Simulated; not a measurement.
A first try at a geometry optimisation of BrClFHOSi, SMILES O[Si](F)(Cl)Br, using the program, Python API.

`opt_brclfhosi.py`
```python
"""Relax the BrClFHOSi molecule."""

import warnings

import dft
import numpy as np

SETTINGS = {
    "basis_set": "def2-SVP",
    "xc": "PBE",
    "vdw": "d3bj",
}

GEOMETRY = """
O    -0.58330    0.28410    1.14770
Si    0.19260    0.04630   -0.26740
F     1.54170   -0.66400    0.09790
Cl   -0.89960   -1.21170   -1.35150
Br    0.54260    1.92640   -1.35430
H    -0.75190   -0.44500    1.68150
"""

warnings.simplefilter("ignore", dft.DeckWarning)

mol = dft.Crystal.molecule()
for line in GEOMETRY.strip().splitlines():
    symbol, *xyz = line.split()
    mol = mol.atom(symbol, [float(v) for v in xyz])

model = (
    mol.calculation()
    .basis(gaussian=SETTINGS["basis_set"])
    .functional(SETTINGS["xc"], dispersion=SETTINGS["vdw"])
    .stress()
)
symbols = [site.symbol for site in mol.cartesian_sites]
start = np.array([site.position_ang for site in mol.cartesian_sites], dtype=float)
def progress(event):
    if event["event"] == "relax_step":
        row = event["data"]
        print(f"step {row['step']:3d}  E = {row['lagrangian_ev']:.6f} eV  max force {row['allowed_force_max_ev_ang']:.4f} eV/A")


rep = model.relax(force_tolerance=0.01, max_steps=30).session().plan().execute(on_event=progress).report
end = np.array(rep["positions_ang"])

print("reference energy %16.6f eV" % rep["reference_energy_ev"])
print("total energy     %16.6f eV" % rep["free_energy_ev"])
print("occupied (up, down):", rep["n_occupied"], " virtual:", rep["n_virtual"], " frozen:", rep["n_frozen"])

print("final positions (A) and the move of each atom")
for symbol, xyz, old in zip(symbols, end, start):
    print(f"{symbol:2s} {xyz[0]:10.5f} {xyz[1]:10.5f} {xyz[2]:10.5f}   {np.linalg.norm(xyz - old):7.4f}")

charges = rep["charge_distribution"]
dipole = np.array(charges["dipole_moment_e_ang"]) * 4.803205
print("dipole (D): {:.3f} {:.3f} {:.3f}, length {:.3f}".format(*dipole, np.linalg.norm(dipole)))
print("atom  Mulliken   Lowdin")
for symbol, m, l in zip(symbols, charges["mulliken_charges_e"], charges["lowdin_charges_e"]):
    print(f"{symbol:4s} {m:9.3f} {l:8.3f}")
with open("brclfhosi_opt.xyz", "w") as handle:
    handle.write(f"{len(symbols)}\nrelaxed BrClFHOSi\n")
    handle.writelines(f"{s:2s} {x:11.6f} {y:11.6f} {z:11.6f}\n" for s, (x, y, z) in zip(symbols, end))
```

```console
$ python opt_brclfhosi.py
Traceback (most recent call last):
  File "opt_brclfhosi.py", line 44, in <module>
    rep = model.relax(force_tolerance=0.01, max_steps=30).session().plan().execute(on_event=progress).report
          ~~~~~~~~~~~~~~~~~~~~~~~~~~~~~~~~~~~~~~~~~~~~~~~~~~~~~~~^^
  ...
dft.RefusalError: invalid value for `basis.gaussian`: such a run doesn't read output.stress; remove what it names
```
(Library frames cut from the traceback.)

Why does it end like this?

The fault: a molecule has no stress. The cap on steps that the faulty run carried goes too. The change:

```diff
--- before
+++ after
@@ -33,3 +33,2 @@
     .functional(SETTINGS["xc"], dispersion=SETTINGS["vdw"])
-    .stress()
 )
@@ -43,3 +42,3 @@
 
-rep = model.relax(force_tolerance=0.01, max_steps=30).session().plan().execute(on_event=progress).report
+rep = model.relax(force_tolerance=0.01).session().plan().execute(on_event=progress).report
 end = np.array(rep["positions_ang"])
```

The mended script runs so:

Running `python opt_brclfhosi.py` prints:
```text
step   1  E = -95189.193181 eV  max force 3.1954 eV/A
step   2  E = -95189.421089 eV  max force 0.9967 eV/A
step   3  E = -95189.454928 eV  max force 0.3317 eV/A
step   4  E = -95189.460185 eV  max force 0.0966 eV/A
step   5  E = -95189.461404 eV  max force 0.1200 eV/A
step   6  E = -95189.463283 eV  max force 0.0506 eV/A
step   7  E = -95189.463725 eV  max force 0.0347 eV/A
step   8  E = -95189.463944 eV  max force 0.0575 eV/A
step   9  E = -95189.464132 eV  max force 0.0050 eV/A
step  10  E = -95189.464148 eV  max force 0.0234 eV/A
step  11  E = -95189.464170 eV  max force 0.0109 eV/A
step  12  E = -95189.464172 eV  max force 0.0059 eV/A
reference energy    -95189.296423 eV
total energy        -95189.464200 eV
occupied (up, down): [42, 42]  virtual: [59, 59]  frozen: 0
final positions (A) and the move of each atom
O    -0.52770    0.35982    1.19616    0.1057
Si    0.20393    0.02460   -0.24397    0.0339
F     1.64645   -0.68506   -0.00958    0.1516
Cl   -0.90839   -1.28633   -1.37503    0.0787
Br    0.51712    1.93213   -1.28697    0.0722
H    -0.88932   -0.40906    1.67330    0.1423
dipole (D): -1.072 -0.752 1.040, length 1.673
atom  Mulliken   Lowdin
O       -0.313    0.080
Si       0.758   -0.305
F       -0.264    0.012
Cl      -0.205    0.106
Br      -0.179    0.100
H        0.203    0.006
```

File `brclfhosi_opt.xyz` afterwards:
```text
6
relaxed BrClFHOSi
O    -0.527696    0.359825    1.196158
Si    0.203929    0.024596   -0.243966
F     1.646454   -0.685060   -0.009583
Cl   -0.908388   -1.286334   -1.375032
Br    0.517117    1.932130   -1.286974
H    -0.889316   -0.409056    1.673296
```

Total energies depend on the basis set; only differences at equal settings carry meaning. The end point is the stationary point reached from this start; no frequency run checks that it is a minimum, and the basis set is modest. The Löwdin charges here are taken after orthogonalising the functions within each atom; they differ from plain Löwdin charges, and their signs can be unphysical. Total less reference energy is the dispersion correction. Timing: 51 s on 1 thread of Arm Neoverse V1 (shared host), peak memory 0.25 GiB.

(Lines on the test bed's own set-up are left out of the output.)
